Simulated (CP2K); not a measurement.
# C2H6BFSi (SMILES B[Si@@H]1C[C@H]1F): GFN2-xTB

Aim: the energy difference between two shapes of C2H6BFSi at GFN2-xTB, from 2 runs. 

The results are computed with CP2K 2026.2.

5 further runs of the same task are left out: 1 that didn't finish, 4 set aside as unsound or not needed.

## 1. The structure to begin with

The species is C2H6BFSi (11 atoms), meant as a singlet with charge 0. As SMILES, `B[Si@@H]1C[C@H]1F`. The coordinates come from a GFN2-xTB relaxation.

Bond lengths: B1–Si2 1.901 Å, Si2–C3 1.927 Å, Si2–C4 1.943 Å, C3–C4 1.488 Å, C4–F5 1.368 Å, B1–H6 1.171 Å, B1–H7 1.171 Å, Si2–H8 1.465 Å, C3–H9 1.079 Å, C3–H10 1.079 Å, C4–H11 1.083 Å. Some angles: B1–Si2–C3 119.6°, B1–Si2–C4 118.0°, C3–Si2–C4 45.2°, Si2–C3–C4 67.9°, Si2–C4–C3 66.8°, Si2–C4–F5 117.6°, C3–C4–F5 116.2°, B1–Si2–H8 131.8°, C3–Si2–H8 105.9°, C4–Si2–H8 104.8°.

## 2. Energy and gradient at GFN2-xTB

Input file molecule.xyz:

```xyz
11

B     -0.977440    -1.666480    -0.921230
Si     0.430020    -0.722600    -0.058910
C      0.009100     0.738180     1.124920
C      0.458450     1.213680    -0.211980
F      1.679980     1.828670    -0.254100
H     -2.024810    -1.176860    -1.106400
H     -0.824350    -2.768400    -1.286020
H      1.815230    -1.094550     0.240450
H      0.686580     0.947550     1.938760
H     -1.020860     0.939510     1.376780
H     -0.231910     1.761300    -0.842280
```

Input file calc.inp:

```
&GLOBAL
  PROJECT_NAME calc
  RUN_TYPE ENERGY_FORCE
  PRINT_LEVEL MEDIUM
&END GLOBAL

&FORCE_EVAL
  METHOD Quickstep
  &DFT
    &QS
      METHOD XTB
      EPS_DEFAULT 1.0E-10
      &XTB
        GFN_TYPE TBLITE
        &TBLITE
          METHOD GFN2
        &END TBLITE
        CHECK_ATOMIC_CHARGES F
      &END XTB
    &END QS
    &POISSON
      PERIODIC NONE
      POISSON_SOLVER ANALYTIC
    &END POISSON
    &SCF
      SCF_GUESS ATOMIC
      EPS_SCF 1.0E-07
      MAX_SCF 150
      ADDED_MOS 8
      &DIAGONALIZATION
        ALGORITHM STANDARD
      &END DIAGONALIZATION
      &MIXING
        METHOD DIRECT_P_MIXING
        ALPHA 0.4
      &END MIXING
      &SMEAR ON
        METHOD FERMI_DIRAC
        ELECTRONIC_TEMPERATURE [K] 300
      &END SMEAR
    &END SCF
    &PRINT
      &MOMENTS
        PERIODIC F
        REFERENCE COM
        MAX_MOMENT 1
      &END MOMENTS
      &MO ON
        ENERGIES T
        OCCUPATION_NUMBERS T
        NDIGITS 6
        &EACH
          QS_SCF 0
        &END EACH
        ADD_LAST NUMERIC
      &END MO
      &HIRSHFELD OFF
      &END HIRSHFELD
    &END PRINT
  &END DFT
  &SUBSYS
    &CELL
      ABC 19.8 20.6 19.2
      PERIODIC NONE
    &END CELL
    &TOPOLOGY
      COORD_FILE_NAME molecule.xyz
      COORD_FILE_FORMAT XYZ
      &CENTER_COORDINATES
      &END CENTER_COORDINATES
    &END TOPOLOGY
  &END SUBSYS
  &PRINT
    &FORCES ON
    &END FORCES
  &END PRINT
&END FORCE_EVAL
```

Command:

```console
$ OMP_NUM_THREADS=1 cp2k.psmp calc.inp > calc.out
```

Standard output:

```text
CP2K| version string:                                       CP2K version 2026.2
 CP2K| Input file name                                                  calc.inp

 GLOBAL| Basis set file name                                           BASIS_SET
 GLOBAL| Potential file name                                           POTENTIAL
 GLOBAL| Coordinate file name                                       molecule.xyz
 GLOBAL| Method name                                                        CP2K
 GLOBAL| Project name                                                       calc
 GLOBAL| Run type                                                   ENERGY_FORCE
 GLOBAL| FFT library                                                       FFTW3
 GLOBAL| Diagonalization library                                       ScaLAPACK
 GLOBAL| Global print level                                               MEDIUM
 GLOBAL| Total number of message passing processes                             1
 GLOBAL| Number of threads for this process                                    1
 GLOBAL| CPU model name                                                  UNKNOWN

 CELL| Volume [angstrom^3]:                                          7831.296000
 CELL| Vector a [angstrom]:      19.800     0.000     0.000   |a| =    19.800000
 CELL| Vector b [angstrom]:       0.000    20.600     0.000   |b| =    20.600000
 CELL| Vector c [angstrom]:       0.000     0.000    19.200   |c| =    19.200000
 CELL| Angle (b,c), alpha [degree]:                                    90.000000
 CELL| Angle (a,c), beta  [degree]:                                    90.000000
 CELL| Angle (a,b), gamma [degree]:                                    90.000000
 CELL| Numerically orthorhombic:                                             YES
 CELL| Periodicity                                                          NONE

 GENERATE|  Preliminary Number of Bonds generated:                             0
 GENERATE|  Achieved consistency in connectivity generation.

                  #####   #####        #     #   #     #       #
                 #     # #     #      #    ##### #     #   # #####  ####
                 #     # #           #       #   ###   #       #   #    #
                 #     #  #####     #        #   #  #  #   #   #   ######
                 #   # #       #   #         #   #   # #   #   #   #
                 #    #  #     #  #          #   #  #  # # #   #    #   #
                  #### #  #####  #           #   ###   ##  #   #     ###

                                   GFN2-xTB
                                 Version 0.0

 xTB| Parameter file                                             xTB1_parameters
 xTB| Basis expansion STO-NG                                                   6
 xTB| Basis expansion STO-NG for Hydrogen                                      4
 xTB| Repulsive pair potential accuracy                               0.1000E-09
 xTB| Repulsive enhancement factor                                      0.000000
 xTB| Halogen interaction potential                                            T
 xTB| Halogen interaction potential cutoff radius                         20.000
 xTB| Nonbonded interactions                                                   F
 xTB| vdW potential type:                                              DFTD3(BJ)
 xTB| D3 Dispersion: Parameter                                         dftd3.dat
 xTB| Huckel constants ks kp kd                        1.850     2.250     2.000
 xTB| Huckel constants ksp k2sh                                  2.080     2.850
 xTB| Mataga-Nishimoto exponent                                            2.000
 xTB| Repulsion potential exponent                                         1.500
 xTB| Coordination number scaling kcn(s) kcn(p) kc     0.006    -0.003    -0.005
 xTB| Electronegativity scaling                                           -0.007
 xTB| Halogen potential scaling kxr kx2                          1.300     0.440
 xTB| SCC mixer:                                                       AUTO
 xTB| tblite accuracy:                                                 1.000E+00
 xTB| tblite SCC mixer damping:                                            0.400
 xTB| tblite SCC mixer iterations:                                           250
 xTB| tblite SCC mixer memory:                                               250
 xTB| tblite SCC mixer solver:                                         GVD
 xTB| tblite SCC mixer omega0:                                         1.000E-02
 xTB| tblite SCC mixer min weight:                                     1.000E+00
 xTB| tblite SCC mixer max weight:                                     1.000E+05
 xTB| tblite SCC mixer weight factor:                                  1.000E-02

 ATOMIC KIND INFORMATION

  1. Atomic kind: B                                     Number of atoms:       1

     Orbital Basis Set                                                 B _STO-4G

       Number of orbital shell sets:                                           2
       Number of orbital shells:                                               2
       Number of primitive Cartesian functions:                                8
       Number of Cartesian basis functions:                                    4
       Number of spherical basis functions:                                    4
       Norm type:                                                              3

     AE Potential information for                                          Boron
       Gaussian exponent of the core charge distribution:               2.974420
       Electronic configuration (s p d ...):                       2   1   0   0

[... 126 lines left out ...]
 Number of orbital functions:                                                 31
 Number of independent orbital functions:                                     31

 SCF WAVEFUNCTION OPTIMIZATION

  Step     Update method      Time    Convergence         Total energy    Change
  ------------------------------------------------------------------------------
     1 TBLite/Diag 0.40E+00    0.0     1.30814854       -10.7757602283 -1.08E+01
     2 TBLite/Diag 0.40E+00    0.0     1.51067567       -13.0206321542 -2.24E+00
     3 TBLite/Diag 0.40E+00    0.0     0.44323387       -14.6731063024 -1.65E+00
     4 TBLite/Diag 0.40E+00    0.0     0.20299086       -14.8776584841 -2.05E-01
     5 TBLite/Diag 0.40E+00    0.0     0.04500576       -14.9127603455 -3.51E-02
     6 TBLite/Diag 0.40E+00    0.0     0.03487483       -14.9234152029 -1.07E-02
     7 TBLite/Diag 0.40E+00    0.0     0.15980646       -14.9529354471 -2.95E-02
     8 TBLite/Diag 0.40E+00    0.0     0.00274117       -14.9524859916  4.49E-04
     9 TBLite/Diag 0.40E+00    0.0     0.01553104       -14.9547299576 -2.24E-03
    10 TBLite/Diag 0.40E+00    0.0     0.01327815       -14.9555148498 -7.85E-04
    11 TBLite/Diag 0.40E+00    0.0     0.01270705       -14.9564324712 -9.18E-04
    12 TBLite/Diag 0.40E+00    0.0     0.00854483       -14.9566670255 -2.35E-04
    13 TBLite/Diag 0.40E+00    0.0     0.00100491       -14.9566681828 -1.16E-06
    14 TBLite/Diag 0.40E+00    0.0     0.00229238       -14.9566802497 -1.21E-05
    15 TBLite/Diag 0.40E+00    0.0     0.00019492       -14.9566804886 -2.39E-07
    16 TBLite/Diag 0.40E+00    0.0     0.00013340       -14.9566805366 -4.80E-08
    17 TBLite/Diag 0.40E+00    0.0     0.00006830       -14.9566805500 -1.33E-08
    18 TBLite/Diag 0.40E+00    0.0     0.00001362       -14.9566805504 -4.45E-10
    19 TBLite/Diag 0.40E+00    0.0     0.00000299       -14.9566805504  1.15E-12
    20 TBLite/Diag 0.40E+00    0.0     0.00000133       -14.9566805504 -4.63E-12
    21 TBLite/Diag 0.40E+00    0.0     0.00000028       -14.9566805504 -1.40E-13
    22 TBLite/Diag 0.40E+00    0.0     0.00000005       -14.9566805504 -7.11E-15

  *** SCF run converged in    22 steps ***

  Core Hamiltonian energy:                                    -15.13441483512256
  Repulsive potential energy:                                   0.14439566634645
  Electrostatic energy:                                         0.03896874290382
  Self-consistent dispersion energy:                           -0.00563698913700
  Non-self consistent dispersion energy:                        0.00000686460783
  Correction for halogen bonding:                               0.00000000000000
  Electronic entropic energy:                                  -0.00000000000000
  Fermi energy:                                                -0.32164868625786

  Total energy:                                               -14.95668055040145
  Total energy (extrapolated to T->0):                        -14.95668055040145

 MULLIKEN POPULATION ANALYSIS

  # Atom   Element   Kind        Atomic population                    Net charge
       1     B          1                 2.854508                      0.145492
       2     Si         2                 3.632631                      0.367369
       3     C          3                 4.163337                     -0.163337
[... 7 lines of this table left out ...]
      11     H          5                 0.980904                      0.019096
 # Total charge                          28.000000                      0.000000

 TB_DIPOLE| Dipole type                                             non-periodic
 TB_DIPOLE| Ref. Point [Bohr]      19.71041909      20.74892045      17.41392915
 TB_DIPOLE| Moment [a.u.]          -0.52144111      -0.96623144       0.04315776
 TB_DIPOLE| Moment [Debye]         -1.32537098      -2.45591513       0.10969608
 TB_DIPOLE| Derivative [a.u.]       0.00000000       0.00000000       0.00000000

 MO| EIGENVALUES AND OCCUPATION NUMBERS
 MO|
 MO|  Index      Eigenvalue [a.u.]        Eigenvalue [eV]             Occupation
 MO|      1              -0.794177             -21.610645               2.000000
 MO|      2              -0.737595             -20.070975               2.000000
 MO|      3              -0.589461             -16.040051               2.000000
[... 27 lines of this table left out ...]
 MO|     31               0.874593              23.798897               0.000000
 MO| Sum:                                                              28.000000
 MO| E(Fermi):           -0.321649 a.u.         -8.752506 eV

 ENERGY| Total FORCE_EVAL ( QS ) energy [hartree]            -14.956680550401453

 FORCES| Atomic forces [hartree/bohr]
 FORCES|   Atom     x               y               z               |f|
 FORCES|      1  1.26419808E-05 -9.62020450E-05  8.57845533E-05   1.29513099E-04
 FORCES|      2 -3.43616194E-06  2.55062327E-06  1.31362941E-06   4.47643945E-06
 FORCES|      3  1.93817173E-05 -1.05265661E-05 -1.00084175E-04   1.02485617E-04
[... 8 lines of this table left out ...]
 FORCES| Sum    -2.67747115E-17 -2.20906193E-17 -9.05647627E-18
 FORCES| Total atomic force                                       3.58733940E-17

 MEMORY| Estimated peak process memory [MiB]                                 140

 -------------------------------------------------------------------------------
 ----                             MULTIGRID INFO                            ----
 -------------------------------------------------------------------------------
 total grid count     :          1482              cutoff [a.u.]            1.00

 -------------------------------------------------------------------------------
 -                                                                             -
 -                                T I M I N G                                  -
 -                                                                             -
 -------------------------------------------------------------------------------
 SUBROUTINE                       CALLS  ASD         SELF TIME        TOTAL TIME
                                MAXIMUM       AVERAGE  MAXIMUM  AVERAGE  MAXIMUM
 CP2K                                 1  1.0    0.003    0.003    0.060    0.060
 qs_forces                            1  2.0    0.000    0.000    0.052    0.052
 qs_energies                          1  3.0    0.000    0.000    0.048    0.048
 scf_env_do_scf                       1  4.0    0.000    0.000    0.044    0.044
 scf_env_do_scf_inner_loop           22  5.0    0.005    0.005    0.044    0.044
 qs_scf_new_mos                      22  6.0    0.000    0.000    0.027    0.027
 cp_dbcsr_plus_fm_fm_t               24  7.9    0.000    0.000    0.015    0.015
 calculate_dm_sparse                 23  7.0    0.000    0.000    0.015    0.015
 dbcsr_multiply_generic              24  8.9    0.001    0.001    0.011    0.011
 rebuild_ks_matrix                   23  6.9    0.000    0.000    0.009    0.009
 build_tblite_ks_matrix              23  7.9    0.008    0.008    0.009    0.009
 qs_ks_update_qs_env                 22  6.0    0.000    0.000    0.008    0.008
 copy_dbcsr_to_fm                    45  7.4    0.000    0.000    0.006    0.006
 make_m2s                            48  9.9    0.000    0.000    0.006    0.006
 dbcsr_complete_redistribute         93  9.2    0.003    0.003    0.005    0.005
 -------------------------------------------------------------------------------

 -------------------------------------------------------------------------------
```

Wall time 0.3 s (1 thread of Arm Neoverse V1, shared host).

(Continued in part 2 of 2.)
